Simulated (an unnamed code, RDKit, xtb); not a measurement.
# Which structure has the formula C2H4F3Si?, part 2 of 2

Task: start from the formula C2H4F3Si (odd number of electrons), draw up candidate structures, narrow them down in stages, and characterise the one that lies lowest at 400 K.

xtb, the unnamed code and PySCF; isolated molecules.

### Step 9. Thermal terms of the finalists

At 400 K and 1 atm, ideal gas, rigid rotor and harmonic oscillator:

| label | SMILES | spin | point group | lowest mode (cm⁻¹) | zero-point (kcal/mol) | G − E (kcal/mol) |
| --- | --- | --- | --- | --- | --- | --- |
| c724a | C[CH][Si](F)(F)F | doublet | Cs | 30 | 38.7 | 7.9 |
| c037a | [CH2]C[Si](F)(F)F | doublet | Cs | 58 | 37.9 | 7.6 |
| c950 | C[C](F)[SiH](F)F | doublet | C1 | 40 | 37.7 | 6.6 |

Chiral structures get −RT ln 2 for their mirror image.

### Step 10. Last filter: a higher level

Single points at CCSD(T)/def2-SVP + MP2/def2-TZVPP - MP2/def2-SVP on the refined geometries decide the order.

c724a, CCSD(T)/def2-SVP:

Input file input.yaml:

```yaml
crystal:
  periodic: [false, false, false]
  atoms:
    - {symbol: C, position_ang: [-2.066425, 0.812929, -0.261072]}
    - {symbol: C, position_ang: [-1.216663, -0.340989, -0.654907]}
    - {symbol: F, position_ang: [-1.877602, -1.753071, 1.679848]}
    - {symbol: F, position_ang: [0.512288, -2.121767, 0.762888]}
    - {symbol: F, position_ang: [-1.477958, -3.179237, -0.440295]}
    - {symbol: Si, position_ang: [-1.010485, -1.852051, 0.332342]}
    - {symbol: H, position_ang: [-2.841738, 1.011684, -1.023625]}
    - {symbol: H, position_ang: [-2.568221, 0.660708, 0.704446]}
    - {symbol: H, position_ang: [-1.468323, 1.740295, -0.195024]}
    - {symbol: H, position_ang: [-0.682583, -0.262032, -1.610083]}
basis:
  gaussian: {orbitals: def2-SVP}
scf: {omitted_lower_state_checks: [cluster_reference]}
magnetization: {spin_polarized: true, initial_magnetization: 1}
correlation: {method: ccsd_t, frozen_orbitals: {Si: 5, F: 1, H: 0, C: 1}}
```

On the command line:

```sh
$ dft run input.yaml --threads 2 --pin off --max-ram 4350MiB --events-out events.jsonl --progress --plain --runs-dir runs
```

The program printed, shortened:

```text
Warning: RAYON_NUM_THREADS=2 ignored (pool sized by the plan → 2); use --threads N
Functional definition: HF
  name "HF"
[...]
1050 factors; integrals over basis functions are off by at most 1.5e-3 eV
[...]
mean field -18098.08862804 eV, -665.0924897552 hartree, gradient 2.5e-6 eV, S^2 0.760656; 0 other end points of the search recorded, 0 dependent functions left out
10 core orbitals not correlated: weight in the atoms' cores, before any rotation towards them, 1.000 or more for the frozen orbitals, at most 0.000 for the correlated occupied ones
reference -18098.08862804 eV, -665.0924897552 hartree; 19, 18 occupied and 79, 80 virtual orbitals, 1050 factors
second order -24.42592483 eV of doubles, -0.00000000 eV of singles
cycle   1  -24.81942740 eV  change   -3.9e-1 eV  update   1.0e-1
[...]
cycle   9  -25.45772465 eV  change   -2.3e-5 eV  update   3.3e-5
perturbative correction -0.48385841 eV, -0.0177814685 hartree
Total energy: -18124.03021109 eV, -666.0458253487 hartree
Checks for a lower state left out: cluster_reference
```

Run time: 72 s. Hardware: 2 threads of Arm Neoverse V1, shared host; peak memory 1.2 GiB.

### Step 11. c724a at MP2/def2-TZVPP

Edit input.yaml of step 10 so:

```diff
@@ -14,5 +14,9 @@
 basis:
-  gaussian: {orbitals: def2-SVP}
-scf: {omitted_lower_state_checks: [cluster_reference]}
-magnetization: {spin_polarized: true, initial_magnetization: 1}
-correlation: {method: ccsd_t, frozen_orbitals: {Si: 5, F: 1, H: 0, C: 1}}
+  gaussian:
+    orbitals: def2-TZVPP
+correlation:
+  method: mp2
+  frozen_orbitals: {Si: 5, F: 1, H: 0, C: 1}
+magnetization:
+  spin_polarized: true
+  initial_magnetization: 1
```

On the command line:

```sh
$ dft run input.yaml --threads 2 --pin off --max-ram 4350MiB --events-out events.jsonl --progress --plain --runs-dir runs
```

The program printed:

```text
Warning: RAYON_NUM_THREADS=2 ignored (pool sized by the plan → 2); use --threads N
[... 2 set-up lines as earlier in the session ...]
  exchange = exact_x
  correlation = 0
1552 factors; integrals over basis functions are off by at most 1.0e-3 eV
mean field evaluation 1: about -18110.0682 eV, gradient 3.3e1 eV
mean field evaluation 2: about -18110.0740 eV, gradient 3.3e1 eV
mean field evaluation 4: about -18114.1297 eV, gradient 2.9e0 eV
mean field evaluation 8: about -18114.2158 eV, gradient 1.7e-1 eV
mean field -18114.21631969 eV, -665.6851714919 hartree, gradient 2.2e-6 eV, S^2 0.761791; 0 other end points of the search recorded, 0 dependent functions left out
10 core orbitals not correlated: weight in the atoms' cores, before any rotation towards them, 1.000 or more for the frozen orbitals, at most 0.000 for the correlated occupied ones
reference -18114.21631969 eV, -665.6851714919 hartree; 19, 18 occupied and 224, 225 virtual orbitals, 1552 factors
second order -31.90485046 eV of doubles, -0.00000000 eV of singles
Total energy: -18146.12117015 eV, -666.8576531202 hartree
```

It took 13 s on 2 threads of Arm Neoverse V1, shared host; peak memory 0.77 GiB.

### Step 12. c037a at CCSD(T)/def2-SVP

Input file input.yaml:

```yaml
basis:
  gaussian:
    orbitals: def2-SVP
crystal:
  periodic: [false, false, false]
  atoms:
    - {symbol: C, position_ang: [-0.872934, 0.924971, -1.159985]}
    - {symbol: C, position_ang: [0.332627, 0.188954, -1.612990]}
    - {symbol: F, position_ang: [-0.632130, -2.305918, -0.610199]}
    - {symbol: F, position_ang: [1.913932, -2.131825, -0.985933]}
    - {symbol: F, position_ang: [0.815112, -0.887640, 0.988435]}
    - {symbol: Si, position_ang: [0.613715, -1.298116, -0.548612]}
    - {symbol: H, position_ang: [-1.864966, 0.629939, -1.507632]}
    - {symbol: H, position_ang: [-0.804776, 1.653506, -0.349654]}
    - {symbol: H, position_ang: [0.239385, -0.167415, -2.653554]}
    - {symbol: H, position_ang: [1.245775, 0.806795, -1.558218]}
scf:
  omitted_lower_state_checks: [cluster_reference]
magnetization:
  spin_polarized: true
  initial_magnetization: 1
correlation:
  method: ccsd_t
  frozen_orbitals: {Si: 5, F: 1, H: 0, C: 1}
```

On the command line:

```sh
$ dft run input.yaml --threads 2 --pin off --max-ram 4350MiB --events-out events.jsonl --progress --plain --runs-dir runs
```

The program printed, shortened:

```text
Warning: RAYON_NUM_THREADS=2 ignored (pool sized by the plan → 2); use --threads N
[... 2 set-up lines as earlier in the session ...]
[...]
1048 factors; integrals over basis functions are off by at most 1.1e-3 eV
[...]
mean field -18097.89902125 eV, -665.0855218344 hartree, gradient 1.2e-6 eV, S^2 0.763175; 0 other end points of the search recorded, 0 dependent functions left out
10 core orbitals not correlated: weight in the atoms' cores, before any rotation towards them, 1.000 or more for the frozen orbitals, at most 0.000 for the correlated occupied ones
reference -18097.89902125 eV, -665.0855218344 hartree; 19, 18 occupied and 79, 80 virtual orbitals, 1048 factors
second order -24.46872568 eV of doubles, -0.00000000 eV of singles
cycle   1  -24.83983977 eV  change   -3.7e-1 eV  update   1.0e-1
[...]
cycle   9  -25.48172703 eV  change   -2.3e-5 eV  update   3.8e-5
perturbative correction -0.49010717 eV, -0.0180111062 hartree
Total energy: -18123.87085544 eV, -666.0399691366 hartree
Checks for a lower state left out: cluster_reference
```

It took 72 s on 2 threads of Arm Neoverse V1, shared host; peak memory 1.2 GiB.

### Step 13. The ranking

Energies in kcal/mol from c724a; G adds the thermal terms to the CCSD(T)/def2-SVP + MP2/def2-TZVPP - MP2/def2-SVP energy. The columns left of the relaxed level are at the tight-binding geometries.

```
label             SMILES     spin  GFN2-xTB  HF/STO-3G  r2SCAN-D4/def2-SVP  PBE0-D3(BJ)/def2-SVP  HF/def2-SVP  MP2/def2-SVP  CCSD(T)/def2-SVP + MP2/def2-TZVPP - MP2/def2-SVP     G  share at equilibrium     T1
c724a   C[CH][Si](F)(F)F  doublet       0.0        0.0                 0.0                   0.0          0.0           0.0                                               0.0   0.0                95.6 %  0.012
c037a  [CH2]C[Si](F)(F)F  doublet       9.3        3.9                 3.7                   3.7          4.4           3.4                                               2.7   2.5                 4.4 %  0.012
 c950   C[C](F)[SiH](F)F  doublet      29.7       19.7                49.0                  47.5         53.0          54.0                                              55.7  54.4               < 0.1 %  0.014
```

Lowest found: c724a, `C[CH][Si](F)(F)F`, a doublet of point group Cs. Bond lengths: C1–C2 1.486 Å, C2–Si6 1.817 Å, F3–Si6 1.605 Å, F4–Si6 1.605 Å, F5–Si6 1.605 Å, C1–H7 1.105 Å, C1–H8 1.099 Å, C1–H9 1.105 Å, C2–H10 1.097 Å. Some angles: C1–C2–Si6 124.5°, C2–Si6–F3 110.1°, C2–Si6–F4 113.2°, C2–Si6–F5 113.1°, F3–Si6–F4 107.3°, F3–Si6–F5 107.3°, F4–Si6–F5 105.5°, C1–C2–H10 116.9°, Si6–C2–H10 118.5°, C2–C1–H7 111.0°.

```xyz
10

C    -2.0664    0.8129   -0.2611
C    -1.2167   -0.3410   -0.6549
F    -1.8776   -1.7531    1.6798
F     0.5123   -2.1218    0.7629
F    -1.4780   -3.1792   -0.4403
Si   -1.0105   -1.8521    0.3323
H    -2.8417    1.0117   -1.0236
H    -2.5682    0.6607    0.7044
H    -1.4683    1.7403   -0.1950
H    -0.6826   -0.2620   -1.6101
```

### Step 14. Density, orbitals and dipole (PBE0/def2-SVPD)

Input file input.yaml:

```yaml
crystal:
  periodic: [false, false, false]
  atoms:
    - symbol: C
      position_ang: [-2.066425, 0.812929, -0.261072]
    - symbol: C
      position_ang: [-1.216663, -0.340989, -0.654907]
    - symbol: F
      position_ang: [-1.877602, -1.753071, 1.679848]
    - symbol: F
      position_ang: [0.512288, -2.121767, 0.762888]
    - symbol: F
      position_ang: [-1.477958, -3.179237, -0.440295]
    - symbol: Si
      position_ang: [-1.010485, -1.852051, 0.332342]
    - symbol: H
      position_ang: [-2.841738, 1.011684, -1.023625]
    - symbol: H
      position_ang: [-2.568221, 0.660708, 0.704446]
    - symbol: H
      position_ang: [-1.468323, 1.740295, -0.195024]
    - symbol: H
      position_ang: [-0.682583, -0.262032, -1.610083]
basis:
  gaussian: {orbitals: def2-SVPD}
hamiltonian: {xc: {name: PBE0}}
magnetization: {spin_polarized: true, initial_magnetization: 1}
output: {forces: true, orbitals: {seedname: orbitals}}
```

On the command line:

```sh
$ dft run input.yaml --threads 2 --pin off --max-ram 4350MiB --events-out events.jsonl --progress --plain --runs-dir runs
```

The program printed, shortened:

```text
Warning: RAYON_NUM_THREADS=2 ignored (pool sized by the plan → 2); use --threads N
[... 2 set-up lines as earlier in the session ...]
[...]
1394 factors; their error is unknown
[...]
mean field -18148.15696656 eV, -666.9324672586 hartree, gradient 1.8e-5 eV, S^2 0.754309; 0 other end points of the search recorded, 0 dependent functions left out
[...]
reference -18148.15700429 eV, -666.9324686450 hartree; 29, 28 occupied and 136, 137 virtual orbitals, 1394 factors
Total energy: -18148.15700429 eV, -666.9324686450 hartree
Atom 0 at    -2.066425     0.812929    -0.261072 Å, force    -0.052717     0.066050     0.028889 eV/Å
Atom 1 at    -1.216663    -0.340989    -0.654907 Å, force     0.032823     0.001379    -0.056312 eV/Å
Atom 2 at    -1.877602    -1.753071     1.679848 Å, force    -0.140138    -0.024023     0.253068 eV/Å
Atom 3 at     0.512288    -2.121767     0.762888 Å, force     0.272894    -0.076178     0.082892 eV/Å
Atom 4 at    -1.477958    -3.179237    -0.440295 Å, force    -0.070040    -0.258576    -0.124538 eV/Å
Atom 5 at    -1.010485    -1.852051     0.332342 Å, force    -0.049795     0.338406    -0.214837 eV/Å
Atom 6 at    -2.841738     1.011684    -1.023625 Å, force     0.035241    -0.013945     0.020761 eV/Å
Atom 7 at    -2.568221     0.660708     0.704446 Å, force     0.020081     0.021332    -0.051707 eV/Å
Atom 8 at    -1.468323     1.740295    -0.195024 Å, force    -0.013796    -0.039879    -0.008696 eV/Å
Atom 9 at    -0.682583    -0.262032    -1.610083 Å, force    -0.034553    -0.014565     0.070480 eV/Å
Dipole moment:    -0.118698     0.579909    -0.313292 e Å
```

It took 11 s on 2 threads of Arm Neoverse V1, shared host; peak memory 0.56 GiB.

### Step 15. Frequencies after a tight-binding relaxation (GFN2-xTB)

Input file start.xyz:

```xyz
10
c724a
C     -2.066425     0.812929    -0.261072
C     -1.216663    -0.340989    -0.654907
F     -1.877602    -1.753071     1.679848
F      0.512288    -2.121767     0.762888
F     -1.477958    -3.179237    -0.440295
Si    -1.010485    -1.852051     0.332342
H     -2.841738     1.011684    -1.023625
H     -2.568221     0.660708     0.704446
H     -1.468323     1.740295    -0.195024
H     -0.682583    -0.262032    -1.610083
```

On the command line:

```sh
$ xtb start.xyz --gfn 2 --ohess tight --uhf 1
```

The program printed, shortened:

```text
* xtb version 6.7.1
[...]
          :  # basis functions                  34          :
[...]
          :  # electrons                        37          :
[...]
          :  Hamiltonian                  GFN2-xTB          :
[...]
          :  net charge                          0          :
          :  unpaired electrons                  1          :
[...]
   *** convergence criteria satisfied after 13 iterations ***
[...]
   *** GEOMETRY OPTIMIZATION CONVERGED AFTER 7 ITERATIONS ***
[...]
   *** convergence criteria satisfied after 3 iterations ***
[...]
         ::                     SUMMARY                     ::
         :::::::::::::::::::::::::::::::::::::::::::::::::::::
         :: total energy             -22.354557038201 Eh    ::
         :: gradient norm              0.000049312663 Eh/a0 ::
         :: HOMO-LUMO gap              5.574667718550 eV    ::
         ::.................................................::
         :: SCC energy               -22.502050316812 Eh    ::
         :: -> isotropic ES            0.052383859006 Eh    ::
         :: -> anisotropic ES         -0.001304227064 Eh    ::
         :: -> anisotropic XC          0.000709546692 Eh    ::
         :: -> dispersion             -0.005421937352 Eh    ::
         :: repulsion energy           0.147493278611 Eh    ::
         :: add. restraining           0.000000000000 Eh    ::
         :: total charge               0.000000000000 e     ::
         :::::::::::::::::::::::::::::::::::::::::::::::::::::
[...]
        19        1.0000           -0.3612407              -9.8299 (HOMO)
        20                         -0.1563758              -4.2552 (LUMO)
[...]
molecular dipole:
                 x           y           z       tot (Debye)
 q only:       -0.317       1.307      -0.624
   full:       -0.324       1.451      -0.739       4.221
molecular quadrupole (traceless):
[...]
          | TOTAL ENERGY              -22.354557038206 Eh   |
          | TOTAL ENTHALPY            -22.285781430474 Eh   |
          | TOTAL FREE ENERGY         -22.328169340943 Eh   |
          | GRADIENT NORM               0.000049281180 Eh/α |
[...]
```

### Step 16. The cation at the same geometry (PBE0/def2-SVPD)

Input file input.yaml:

```yaml
crystal:
  periodic: [false, false, false]
  atoms:
    - {symbol: C, position_ang: [-2.066425, 0.812929, -0.261072]}
    - {symbol: C, position_ang: [-1.216663, -0.340989, -0.654907]}
    - {symbol: F, position_ang: [-1.877602, -1.753071, 1.679848]}
    - {symbol: F, position_ang: [0.512288, -2.121767, 0.762888]}
    - {symbol: F, position_ang: [-1.477958, -3.179237, -0.440295]}
    - {symbol: Si, position_ang: [-1.010485, -1.852051, 0.332342]}
    - {symbol: H, position_ang: [-2.841738, 1.011684, -1.023625]}
    - {symbol: H, position_ang: [-2.568221, 0.660708, 0.704446]}
    - {symbol: H, position_ang: [-1.468323, 1.740295, -0.195024]}
    - {symbol: H, position_ang: [-0.682583, -0.262032, -1.610083]}
basis:
  gaussian:
    orbitals: def2-SVPD
total_charge: 1
hamiltonian:
  xc: {name: PBE0}
```

On the command line:

```sh
$ dft run input.yaml --threads 2 --pin off --max-ram 4350MiB --events-out events.jsonl --progress --plain --runs-dir runs
```

The program printed:

```text
Warning: RAYON_NUM_THREADS=2 ignored (pool sized by the plan → 2); use --threads N
[... 2 set-up lines as earlier in the session ...]
  parameter a = 0.25
  parameter kappa = 0.804
  parameter beta = 0.06672455060314922
  exchange = (1 - a)*pbe_x(kappa = kappa, mu = beta*pi^2/3) + a*exact_x
  correlation = pbe_c(beta = beta)
1394 factors; their error is unknown
mean field evaluation 1: about -18126.3988 eV, gradient 8.6e1 eV
mean field evaluation 2: about -18095.6938 eV, gradient 1.6e2 eV
mean field evaluation 4: about -18138.2501 eV, gradient 5.6e0 eV
mean field evaluation 8: about -18138.4136 eV, gradient 2.3e-1 eV
mean field evaluation 16: about -18138.4137 eV, gradient 3.3e-5 eV
mean field -18138.41369659 eV, -666.5744086913 hartree, gradient 3.3e-5 eV, S^2 0.000000; 0 other end points of the search recorded, 0 dependent functions left out
reference -18138.41373700 eV, -666.5744101765 hartree; 28, 28 occupied and 137, 137 virtual orbitals, 1394 factors
Total energy: -18138.41373700 eV, -666.5744101765 hartree
```

Run time: 3.9 s. Hardware: 2 threads of Arm Neoverse V1, shared host.

Difference from the parent: 9.74 eV. Only this spin of the product was run; a higher spin can lie lower.

### Step 17. The anion at the same geometry (PBE0/def2-SVPD)

Edit input.yaml of step 16 so:

```diff
@@ -1 +1,4 @@
+basis:
+  gaussian:
+    orbitals: def2-SVPD
 crystal:
@@ -13,7 +16,8 @@
     - {symbol: H, position_ang: [-0.682583, -0.262032, -1.610083]}
-basis:
-  gaussian:
-    orbitals: def2-SVPD
-total_charge: 1
+total_charge: -1
+magnetization:
+  spin_polarized: false
 hamiltonian:
   xc: {name: PBE0}
+scf:
+  lower_state_search: "off"
```

On the command line:

```sh
$ dft run input.yaml --threads 2 --pin off --max-ram 4350MiB --events-out events.jsonl --progress --plain --runs-dir runs
```

The program printed, shortened:

```text
Warning: RAYON_NUM_THREADS=2 ignored (pool sized by the plan → 2); use --threads N
[... 2 set-up lines as earlier in the session ...]
[...]
1394 factors; their error is unknown
[...]
mean field -18149.16748514 eV, -666.9696031314 hartree, gradient 3.3e-6 eV, S^2 0.000000; 0 other end points of the search recorded, 0 dependent functions left out
reference -18149.16752251 eV, -666.9696045047 hartree; 29, 29 occupied and 136, 136 virtual orbitals, 1394 factors
Total energy: -18149.16752251 eV, -666.9696045047 hartree
Checks for a lower state left out: stability, starts, cluster_reference, orbital_swaps, neighbouring_geometries, increment
```

It took 2.4 s on 2 threads of Arm Neoverse V1, shared host.

Parent less the species with the added electron: 1.01 eV.

### Step 18. The quartet at the same geometry (PBE0/def2-SVPD)

Input file input.yaml:

```yaml
crystal:
  periodic: [false, false, false]
  atoms:
    - symbol: C
      position_ang: [-2.066425, 0.812929, -0.261072]
    - symbol: C
      position_ang: [-1.216663, -0.340989, -0.654907]
    - symbol: F
      position_ang: [-1.877602, -1.753071, 1.679848]
    - symbol: F
      position_ang: [0.512288, -2.121767, 0.762888]
    - symbol: F
      position_ang: [-1.477958, -3.179237, -0.440295]
    - symbol: Si
      position_ang: [-1.010485, -1.852051, 0.332342]
    - symbol: H
      position_ang: [-2.841738, 1.011684, -1.023625]
    - symbol: H
      position_ang: [-2.568221, 0.660708, 0.704446]
    - symbol: H
      position_ang: [-1.468323, 1.740295, -0.195024]
    - symbol: H
      position_ang: [-0.682583, -0.262032, -1.610083]
basis:
  gaussian:
    orbitals: def2-SVPD
hamiltonian:
  xc: {name: PBE0}
magnetization:
  spin_polarized: true
  initial_magnetization: 3
```

On the command line:

```sh
$ dft run input.yaml --threads 2 --pin off --max-ram 4350MiB --events-out events.jsonl --progress --plain --runs-dir runs
```

The program printed, shortened:

```text
Warning: RAYON_NUM_THREADS=2 ignored (pool sized by the plan → 2); use --threads N
[... 7 set-up lines as earlier in the session ...]
1394 factors; their error is unknown
mean field evaluation 1: about -18132.9285 eV, gradient 4.0e1 eV
mean field evaluation 2: about -18125.7842 eV, gradient 6.3e1 eV
mean field evaluation 4: about -18138.9973 eV, gradient 2.5e0 eV
mean field evaluation 8: about -18139.1225 eV, gradient 2.5e-1 eV
mean field evaluation 16: about -18139.2439 eV, gradient 1.4e-2 eV
mean field evaluation 32: about -18138.3581 eV, gradient 6.8e0 eV
mean field -18139.24387619 eV, -666.6049172290 hartree, gradient 1.6e-5 eV, S^2 3.755753; 7 other end points of the search recorded, 0 dependent functions left out
reference -18139.24391881 eV, -666.6049187953 hartree; 30, 27 occupied and 135, 138 virtual orbitals, 1394 factors
Total energy: -18139.24391881 eV, -666.6049187953 hartree
```

It took 20 s on 2 threads of Arm Neoverse V1, shared host; peak memory 0.56 GiB.

It lies 8.91 eV above the doublet.

### Step 19. Outcome

This closing draws on all 2 parts.

| quantity | value |
| --- | --- |
| lowest structure found | C[CH][Si](F)(F)F, doublet, Cs |
| next finalist | [CH2]C[Si](F)(F)F, doublet, 2.5 kcal/mol higher in G |
| share at equilibrium, among the finalists | 95.6 % |
| funnel | 116 starts, 79 minima at GFN2-xTB, 5 screening runs, 3 relaxed, 3 ranked |
| harmonic wavenumbers, lowest and highest (PBE0-D3(BJ)/def2-SVP) | 30 and 3184 cm⁻¹ |
| rotational constants, same geometry | 0.1296, 0.06638, 0.06561 cm⁻¹ |
| dipole moment (PBE0/def2-SVPD) | 3.22 D |
| HOMO energy (highest over α and β) (PBE0/def2-SVPD) | -7.40 eV |
| LUMO energy (lowest over α and β) (PBE0/def2-SVPD) | -2.92 eV |
| vertical ionisation energy (to the singlet cation) | 9.74 eV |
| vertical electron affinity | 1.01 eV |
| vertical quartet less doublet | +8.91 eV |

In words: `C[CH][Si](F)(F)F` comes out lowest. The margin, 2.5 kcal/mol, is modest. GFN2-xTB, HF/STO-3G, r2SCAN-D4/def2-SVP, PBE0-D3(BJ)/def2-SVP, HF/def2-SVP and MP2/def2-SVP already put its bonding pattern lowest among the structures in one piece. Lowest found is not proven lowest: the search is finite, and each finalist counts with one conformer. Patterns outside the rules of the enumeration were met only by chance.
